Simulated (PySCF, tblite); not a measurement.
**C3H7FSeSi: geometry, infrared bands and NMR shifts**

Aim: predict the infrared bands and NMR shifts of C3H7FSeSi (`F[C@@H]1[SiH2]CC[Se]1`).

Programs: tblite 0.8.0 and PySCF 2.14.0, with density-fitted response routines of our own. Each step states its level of theory. These are calculated values for one molecule in the gas phase, unless marked as measured. Atoms are numbered from 0 throughout.

### 1 The starting structure

13 atoms, charge 0, multiplicity 1; geometry from: force field or distance geometry start.

Bonds of the start (Å): F0–C1 1.38, C1–Si2 1.86, Si2–C3 1.84, C3–C4 1.50, C4–Se5 1.92, Se5–C1 1.96, C1–H6 1.09, Si2–H7 1.48, Si2–H8 1.45, C3–H9 1.10, C3–H10 1.11, C4–H11 1.11, C4–H12 1.12.

### 2 Geometry optimisation with GFN2-xTB

The job: settings as JSON, then the geometry in Å.

```
{"job": {"kind": "relax", "xc": "GFN2-xTB", "basis": "xTB"}, "charge": 0, "multiplicity": 1}
F      2.904900    -0.490200     0.207000
C      1.591500    -0.595400    -0.188800
Si     0.696700     1.039900    -0.213200
C     -1.053300     0.472200    -0.291600
C     -1.249700    -0.762400     0.542600
Se     0.446400    -1.404900     1.185300
H      1.429700    -1.185400    -1.095400
H      0.909300     1.699800     1.096000
H      1.112800     1.886400    -1.319600
H     -1.404400     0.279200    -1.314100
H     -1.726700     1.257200     0.124600
H     -2.005700    -0.610200     1.345200
H     -1.655800    -1.585800    -0.095800
```

Command:

```sh
$ OMP_NUM_THREADS=1 python probes_run.py task.json out
```

One launch serves the whole session: the jobs run in the order shown.

The log of the run:

```text
step      E/eV     max force
  0    -532.96804    2.176
  1    -533.15368    1.298
  2    -533.24060    0.577
  3    -533.29426    0.447
  4    -533.31712    0.367
  5    -533.32789    0.354
  6    -533.33577    0.211
  7    -533.34181    0.206
  8    -533.34736    0.204
  9    -533.35220    0.221
 10    -533.35564    0.161
 11    -533.35783    0.120
 12    -533.35934    0.100
 13    -533.36060    0.091
 14    -533.36197    0.093
 15    -533.36352    0.119
 16    -533.36526    0.121
 17    -533.36710    0.118
 18    -533.36876    0.118
 19    -533.36992    0.079
 20    -533.37063    0.069
 21    -533.37118    0.065
 22    -533.37174    0.087
 23    -533.37224    0.068
 24    -533.37260    0.054
 25    -533.37287    0.049
 26    -533.37317    0.054
 27    -533.37358    0.070
 28    -533.37409    0.062
 29    -533.37462    0.060
 30    -533.37518    0.060
 31    -533.37589    0.071
 32    -533.37674    0.080
 33    -533.37756    0.088
 34    -533.37824    0.086
 35    -533.37885    0.063
 36    -533.37955    0.085
 37    -533.38042    0.082
 38    -533.38127    0.070
 39    -533.38190    0.063
 40    -533.38242    0.059
 41    -533.38309    0.095
 42    -533.38401    0.116
 43    -533.38512    0.102
 44    -533.38482    0.201
 45    -533.38638    0.060
 46    -533.38679    0.058
 47    -533.38770    0.152
 48    -533.38846    0.111
 49    -533.39156    0.176
 50    -533.39230    0.400
 51    -533.40363    0.247
 52    -533.41584    0.349
 53    -533.40644    0.675
 54    -533.43382    0.230
 55    -533.44490    0.197
 56    -533.47868    0.420
 57    -533.49718    0.512
 58    -533.51271    0.429
 59    -533.52558    0.361
 60    -533.53589    0.380
 61    -533.54843    0.227
 62    -533.55551    0.261
 63    -533.56203    0.258
 64    -533.56581    0.205
 65    -533.56773    0.158
 66    -533.56929    0.094
 67    -533.57034    0.065
 68    -533.57102    0.061
 69    -533.57131    0.043
 70    -533.57158    0.036
 71    -533.57176    0.040
 72    -533.57192    0.044
 73    -533.57206    0.036
 74    -533.57218    0.024
 75    -533.57228    0.019
 76    -533.57234    0.015
 77    -533.57240    0.017
 78    -533.57245    0.016
 79    -533.57250    0.018
 80    -533.57255    0.013
 81    -533.57258    0.010
 82    -533.57259    0.009
```

Along the way: (not every step is listed)

| step | energy from step 0 (eV) | largest force (eV/Å) |
| --- | --- | --- |
| 0 | 0.0000 | 2.1761 |
| 1 | -0.1856 | 1.2982 |
| 2 | -0.2726 | 0.5769 |
| 3 | -0.3262 | 0.4473 |
| 4 | -0.3491 | 0.3668 |
| 5 | -0.3599 | 0.3540 |
| 6 | -0.3677 | 0.2105 |
| 7 | -0.3738 | 0.2057 |
| 8 | -0.3793 | 0.2042 |
| 14 | -0.3939 | 0.0928 |
| 20 | -0.4026 | 0.0693 |
| 26 | -0.4051 | 0.0544 |
| 32 | -0.4087 | 0.0795 |
| 38 | -0.4132 | 0.0696 |
| 44 | -0.4168 | 0.2009 |
| 50 | -0.4243 | 0.3999 |
| 56 | -0.5106 | 0.4195 |
| 62 | -0.5875 | 0.2609 |
| 68 | -0.6030 | 0.0608 |
| 74 | -0.6041 | 0.0242 |
| 77 | -0.6044 | 0.0173 |
| 78 | -0.6044 | 0.0157 |
| 79 | -0.6045 | 0.0181 |
| 80 | -0.6045 | 0.0127 |
| 81 | -0.6045 | 0.0105 |
| 82 | -0.6046 | 0.0087 |

Distances of close pairs at the start and the end, largest changes first:

| bond | before (Å) | after (Å) | change (Å) |
| --- | --- | --- | --- |
| C1–Si2 | 1.864 | 1.933 | +0.068 |
| Si2–C3 | 1.841 | 1.909 | +0.068 |
| C4–Se5 | 1.924 | 1.974 | +0.050 |
| C4–H12 | 1.118 | 1.091 | -0.027 |
| C3–H10 | 1.115 | 1.090 | -0.024 |
| C4–H11 | 1.113 | 1.092 | -0.021 |
| Si2–H7 | 1.481 | 1.461 | -0.020 |
| C3–C4 | 1.503 | 1.522 | +0.020 |

The final coordinates are the input of the step that follows.

### 3 Vibrational analysis with GFN2-xTB

The job: settings as JSON, then the geometry in Å.

```
{"job": {"kind": "ir", "xc": "GFN2-xTB", "basis": "xTB"}, "charge": 0, "multiplicity": 1}
F      2.091032    -0.609717     1.210734
C      1.553701    -0.587778    -0.058272
Si     0.660262     1.096335    -0.374937
C     -1.158424     0.530496    -0.241259
C     -1.213298    -0.808275     0.481598
Se     0.196715    -2.002247    -0.214705
H      2.370051    -0.832942    -0.742184
H      1.062196     2.001052     0.699938
H      0.988467     1.560970    -1.721990
H     -1.580952     0.415737    -1.241157
H     -1.784754     1.250784     0.286026
H     -1.023136    -0.691569     1.550689
H     -2.166248    -1.322360     0.347790
```

The log of the run:

```text
mode    cm-1     km/mol
  1      53.0      1.16
  2     170.3      1.57
  3     201.5      0.96
  4     266.4     13.61
  5     315.5      3.79
  6     367.6      6.33
  7     473.7     41.38
  8     544.7      0.39
  9     546.0     30.11
 10     567.5     19.07
 11     665.5     88.79
 12     689.8     55.30
 13     704.6     61.46
 14     729.9    224.66
 15     779.6    121.39
 16     860.7      6.19
 17     971.9    103.43
 18    1027.6      2.95
 19    1045.4     10.26
 20    1061.9     13.57
 21    1113.7     14.04
 22    1225.8     27.47
 23    1252.1     19.73
 24    1264.2      6.45
 25    1440.3      2.38
 26    1463.0      2.83
 27    2282.3    207.99
 28    2296.5    336.91
 29    2933.7     22.68
 30    2952.5      9.33
 31    2971.7     24.43
 32    2976.1     34.84
 33    2987.8     14.30
```

The strongest bands and the atoms that carry them (share of the mass-weighted mode):

| cm⁻¹ | km/mol | atoms |
| --- | --- | --- |
| 666 | 88.8 | H8 33 %, H7 30 %, C3 17 % |
| 690 | 55.3 | C1 33 %, Si2 15 %, C3 13 %, H7 11 % |
| 705 | 61.5 | C1 25 %, Si2 20 % |
| 730 | 224.7 | H7 45 %, H8 42 % |
| 780 | 121.4 | C3 30 %, H10 26 %, Si2 14 % |
| 972 | 103.4 | C1 51 %, F0 33 %, H6 15 % |
| 2282 | 208.0 | H8 90 % |
| 2296 | 336.9 | H7 89 % |

### 4 NMR shieldings: PBE0/pcSseg-1

Settings changed since step 3:

```diff
@@ -1,2 +1,2 @@
-{"job": {"kind": "ir", "xc": "GFN2-xTB", "basis": "xTB"}, "charge": 0, "multiplicity": 1}
+{"job": {"kind": "nmr", "xc": "PBE0", "basis": "pcSseg-1"}, "charge": 0, "multiplicity": 1}
 F      2.091032    -0.609717     1.210734
```

Level: GIAO PBE0/pcSseg-1 NMR shielding, non-relativistic, gas phase.

The log of the run:

```text
coarse grid: 51888 points
cycle   1  E = -2908.4210945785  dE = -4.826e-01  |g| = 8.152e-01  |ddm| = 3.394e+00
cycle   2  E = -2908.3813969087  dE =  3.970e-02  |g| = 8.123e-01  |ddm| = 8.025e-01
cycle   3  E = -2908.4698508765  dE = -8.845e-02  |g| = 2.123e-01  |ddm| = 6.020e-01
cycle   4  E = -2908.4774380325  dE = -7.587e-03  |g| = 3.779e-02  |ddm| = 1.555e-01
cycle   5  E = -2908.4776438831  dE = -2.059e-04  |g| = 1.085e-02  |ddm| = 3.177e-02
cycle   6  E = -2908.4776729282  dE = -2.905e-05  |g| = 2.254e-03  |ddm| = 1.168e-02
cycle   7  E = -2908.4776740876  dE = -1.159e-06  |g| = 9.916e-04  |ddm| = 3.315e-03
final grid: 107832 points
cycle   8  E = -2908.4776298759  dE =  2.376e-07  |g| = 1.434e-03  |ddm| = 2.878e-03
cycle   9  E = -2908.4776292276  dE =  6.483e-07  |g| = 2.144e-03  |ddm| = 3.467e-03
cycle  10  E = -2908.4776303990  dE = -1.171e-06  |g| = 1.189e-04  |ddm| = 2.100e-03
cycle  11  E = -2908.4776304021  dE = -3.150e-09  |g| = 1.302e-05  |ddm| = 9.483e-05
cycle  12  E = -2908.4776304022  dE = -3.138e-11  |g| = 4.336e-06  |ddm| = 1.516e-05
converged SCF energy = -2908.4776304022

GIAO shielding tensors (ppm)
atom      isotropic    diamagn.    paramagn.     s11        s22        s33       span
  0 F      378.468     473.993     -95.525    306.198    383.777    445.430    139.232
  1 C       82.786     246.564    -163.778     26.139     81.097    141.122    114.983
  2 Si     362.960     878.388    -515.428    278.788    393.335    416.757    137.969
  3 C      168.715     250.872     -82.157    145.125    162.831    198.189     53.064
  4 C      149.662     246.872     -97.210    109.892    166.171    172.923     63.031
  5 Se    1279.724    2998.262   -1718.539    854.425   1195.339   1789.407    934.982
  6 H       25.003      28.733      -3.731     20.564     25.499     28.945      8.381
  7 H       27.033      28.040      -1.007     23.226     24.795     33.076      9.850
  8 H       27.213      28.060      -0.847     23.513     24.666     33.458      9.945
  9 H       30.305      29.927       0.378     25.356     27.693     37.866     12.509
 10 H       30.028      29.378       0.650     24.405     26.867     38.813     14.409
 11 H       28.315      29.797      -1.482     21.934     27.073     35.939     14.006
 12 H       28.685      29.136      -0.450     22.095     26.690     37.271     15.177
```

Wall time 26 s (1 thread of Arm Neoverse V1, shared host); peak memory 0.72 GiB.

Shifts follow as δ = σ(reference) − σ, with reference shieldings (ppm) from runs at the same level and on the same kind of geometry: ¹H TMS 31.72, ¹³C TMS 186.9, ²⁹Si TMS 349.2, ¹⁹F CFCl3 170.9, ⁷⁷Se Me2Se 1758. The references are single molecules in the gas phase, so shifts against H2O, NH3, PH3, H3PO4 or CFCl3 are not on the usual liquid scales and can be off by tens of ppm.

| atoms | environment | σ (ppm) | δ (ppm) |
| --- | --- | --- | --- |
| C1 | sp3 CH bonded to F and Se and Si | 82.8 | 104.1 |
| C4 | sp3 CH2 bonded to Se | 149.7 | 37.3 |
| C3 | sp3 CH2 bonded to Si | 168.7 | 18.2 |
| H6 | hydrogen on an sp3 CH bonded to F and Se and Si | 25.00 | 6.71 |
| H7 | hydrogen on a silicon bonded to 2 C, in a 5-membered ring | 27.03 | 4.68 |
| H8 | hydrogen on a silicon bonded to 2 C, in a 5-membered ring | 27.21 | 4.50 |
| H11 | hydrogen on an sp3 CH2 bonded to Se | 28.32 | 3.40 |
| H12 | hydrogen on an sp3 CH2 bonded to Se | 28.69 | 3.03 |
| H10 | hydrogen on an sp3 CH2 bonded to Si | 30.03 | 1.69 |
| H9 | hydrogen on an sp3 CH2 bonded to Si | 30.31 | 1.41 |
| F0 | fluorine on an sp3 carbon | 378.5 | -207.5 |
| Si2 | silicon bonded to 2 C, 2 H, in a 5-membered ring | 363.0 | -13.8 |
| Se5 | selenium bonded to 2 C, in a 5-membered ring | 1280 | 479 |

Charges from the same density, by scheme (e):

| atoms | Mulliken | IAO | Hirshfeld | ESP fit |
| --- | --- | --- | --- | --- |
| F0 | -0.32 | -0.32 | -0.13 | -0.16 |
| C1 | -0.14 | -0.21 | -0.05 | -0.20 |
| Si2 | 0.70 | 0.74 | 0.34 | 0.37 |
| C3 | -0.51 | -0.54 | -0.16 | -0.21 |
| C4 | -0.28 | -0.36 | -0.08 | -0.33 |
| Se5 | -0.09 | 0.12 | 0.02 | -0.10 |

Mayer bond orders: F0–C1 0.84, C1–Si2 0.80, Si2–C3 0.92, C3–C4 1.01, C4–Se5 1.00, Se5–C1 1.04.

Ring of atoms C1, Si2, C3, C4, Se5: NICS(0) -5.9, NICS(1) -3.9, NICS(1)zz -1.7 ppm (means of both faces; NICS(1) differs between them: -5.0 and -2.8).

### 5 Summary of results

```
                                 quantity                                         value
strongest single infrared mode (GFN2-xTB)                         2296 cm⁻¹, 337 km/mol
             zero-point energy (GFN2-xTB)                                 56.0 kcal/mol
   ¹³C shifts against TMS (PBE0/pcSseg-1)                         104.1, 37.3, 18.2 ppm
    ¹H shifts against TMS (PBE0/pcSseg-1)  6.71, 4.68, 4.50, 3.40, 3.03, 1.69, 1.41 ppm
 ¹⁹F shifts against CFCl3 (PBE0/pcSseg-1)                                    -207.5 ppm
  ²⁹Si shifts against TMS (PBE0/pcSseg-1)                                     -13.8 ppm
⁷⁷Se shifts against Me2Se (PBE0/pcSseg-1)                                       479 ppm
```

Over 82 steps the energy fell by 0.605 eV; of the close pairs, C1–Si2 changed most, 1.864 to 1.933 Å. No mode is imaginary among the 33: a minimum at this level. The strongest single mode, at 2296 cm⁻¹, moves mainly H7. Unscaled tight-binding wavenumbers are off by several per cent, some by more. Its intensities can rank the bands wrongly. The most deshielded carbon is C1 (sp3 CH bonded to F and Se and Si), at 104.1 ppm: pulled downfield by the heteroatom. H6 (hydrogen on an sp3 CH bonded to F and Se and Si) lies farthest downfield among hydrogen, at 6.71 ppm; its carbon carries F, which withdraws density. At PBE0/pcSseg-1: The widest tensor belongs to Se5: span 935 ppm, with a paramagnetic part of -1719 ppm. Spin-orbit coupling is left out, which matters for shieldings and couplings at and beside the heavy atoms.
